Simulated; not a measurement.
# CH4BrIn: a barrier at many levels of theory

Aim: the barrier and energy of one elementary step (Br2–H3 formed, In1–Br2 broken, In1–H3 broken) from LDA up to coupled cluster, on fixed structures, to see where each rung fails.

The runs use an electronic-structure code, Gaussian basis; single points in def2-TZVPP on PBE0-D4/def2-TZVP structures.

Levels: SPW92, PBE-D4, BLYP-D4, r2SCAN-D4, B97M-V, PBE0-D4, B3LYP-D4, r2SCAN0-D4, BHLYP-D4, CAM-B3LYP-D4, wB97X-V, wB97M-V, B2PLYP, PBE-QIDH, RPA on PBE, Hartree-Fock, MP2, CCSD, CCSD(T). The reference is CCSD(T) at the basis limit, from triple and quadruple zeta. Zero-point energies come from PBE0-D4 vibrations.

Correlated methods freeze the cores. Filled d shells of the heavier atoms are correlated. Core potentials replace the inner electrons past krypton, and spin-orbit coupling is left out. B3LYP uses VWN-RPA correlation. B2PLYP carries no dispersion term here.

13 further runs of the same task are left out: 13 set aside as unsound or not needed.

### 1 The three structures

Charge 0, multiplicity 1. The folders r, ts and p hold the start, the saddle and the end; their coordinates stand in the first inputs.

```tsv
pair	r (Å)	ts (Å)	p (Å)
Br2–H3	3.515	1.845	1.462
In1–Br2	2.499	2.954	4.013
In1–H3	1.709	1.803	2.550
```

### 2 wB97M-V/def2-TZVPP

File r/in.yaml:

```yaml
crystal:
  periodic: [false, false, false]
  atoms:
    - {symbol: In, position_ang: [-0.459218, -0.786967, -0.583846]}
    - {symbol: Br, position_ang: [1.441356, -1.572611, -2.003677]}
    - {symbol: H, position_ang: [-1.894379, -1.660663, -0.897980]}
    - {symbol: C, position_ang: [0.136657, 0.801120, 0.708837]}
    - {symbol: H, position_ang: [-0.697393, 1.178093, 1.299385]}
    - {symbol: H, position_ang: [0.919626, 0.433970, 1.373911]}
    - {symbol: H, position_ang: [0.553349, 1.606958, 0.103372]}
basis:
  gaussian: {orbitals: def2-TZVPP}
hamiltonian: {xc: {name: wB97M-V}}
```

File ts/in.yaml:

```yaml
crystal:
  periodic: [false, false, false]
  atoms:
    - {symbol: In, position_ang: [-0.944759, -0.603660, -0.240311]}
    - {symbol: Br, position_ang: [0.814778, -1.988742, -2.167648]}
    - {symbol: H, position_ang: [-0.898766, -1.903855, -1.488255]}
    - {symbol: C, position_ang: [0.115343, 0.931275, 0.840981]}
    - {symbol: H, position_ang: [-0.555980, 1.462447, 1.516223]}
    - {symbol: H, position_ang: [0.921773, 0.469185, 1.414229]}
    - {symbol: H, position_ang: [0.547610, 1.633252, 0.124781]}
basis:
  gaussian: {orbitals: def2-TZVPP}
hamiltonian: {xc: {name: wB97M-V}}
```

File p/in.yaml:

```yaml
crystal:
  periodic: [false, false, false]
  atoms:
    - {symbol: In, position_ang: [-0.023447, -0.363601, -0.335282]}
    - {symbol: Br, position_ang: [-0.218060, -3.310596, -3.051652]}
    - {symbol: H, position_ang: [-0.146841, -2.236732, -2.061699]}
    - {symbol: C, position_ang: [0.083002, 1.262482, 1.163715]}
    - {symbol: H, position_ang: [-0.895290, 1.434118, 1.624176]}
    - {symbol: H, position_ang: [0.792507, 1.014313, 1.959677]}
    - {symbol: H, position_ang: [0.408128, 2.199917, 0.701067]}
basis:
  gaussian: {orbitals: def2-TZVPP}
hamiltonian: {xc: {name: wB97M-V}}
```

No record of the launch command was kept for these runs.

The runs that follow: CCSD(T)/def2-TZVPP; MP2/def2-QZVPP; Vibrations of the start structure; Vibrations of the end structure.

What does the calculation give? Wanted: barrier, CCSD(T)/CBS; reverse barrier, CCSD(T)/CBS; step energy, CCSD(T)/CBS; barrier with zero-point energy; step energy with zero-point energy; imaginary mode at the saddle; largest T1 diagnostic.

**Answer**, as computed:

| quantity | value |
| --- | --- |
| barrier, CCSD(T)/CBS | 180.3 kJ/mol |
| reverse barrier, CCSD(T)/CBS | 48.2 kJ/mol |
| step energy, CCSD(T)/CBS | +132.0 kJ/mol |
| barrier with zero-point energy | 173.6 kJ/mol |
| step energy with zero-point energy | +128.0 kJ/mol |
| imaginary mode at the saddle | 750i cm⁻¹ |
| largest T1 diagnostic | 0.014 |

In words: CAM-B3LYP-D4 is the best functional here (+2.0 kJ/mol from CCSD(T)/CBS); BLYP-D4 is the worst (-49.7 kJ/mol). Mean unsigned error by rung: LDA 49.1, GGA 47.6, meta-GGA 16.6, hybrid 13.4, range-separated hybrid 11.7, double hybrid 10.4 kJ/mol. PBE-D4 gives a barrier 45.5 kJ/mol too low, outside chemical accuracy (1 kcal/mol, 4.2 kJ/mol). Every functional without exact exchange puts the barrier too low, the usual mark of self-interaction error, which favours the spread-out density of a saddle. The barrier rises with the share of exact exchange, from BLYP-D4 through B3LYP-D4 to BHLYP-D4 (-49.7, -24.0, +12.6 kJ/mol). Hartree-Fock, with no correlation, is off by +66.4 kJ/mol. Zero-point motion lowers the barrier by 6.6 kJ/mol. The restricted Hartree–Fock reference is unstable towards an unrestricted one at one or more of these structures.

Cost: 97 of the runs behind this (inputs of 2 to 7 atoms) needed 0.15 s to 3.4 min of wall time each (median 2.2 s), on 4 threads (processor not recorded). Of these: BLYP-D4/def2-TZVPP (5 runs, 2 to 7 atoms), 0.2 to 1.7 s each; B3LYP-D4/def2-TZVPP (5 runs, 2 to 7 atoms), 0.25 to 2 s each; CAM-B3LYP-D4/def2-TZVPP (5 runs, 2 to 7 atoms), 0.3 to 2.4 s each; wB97X-V/def2-TZVPP (5 runs, 2 to 7 atoms), 0.6 to 6 s each; MP2/def2-QZVPP (4 runs, 5 to 7 atoms), 2.4 to 14 s each; PBE0-D4/def2-TZVP vibrational analysis (5 runs, 2 to 7 atoms), 3 to 78 s each. Each time covers all that its run computed. The program was a development build.
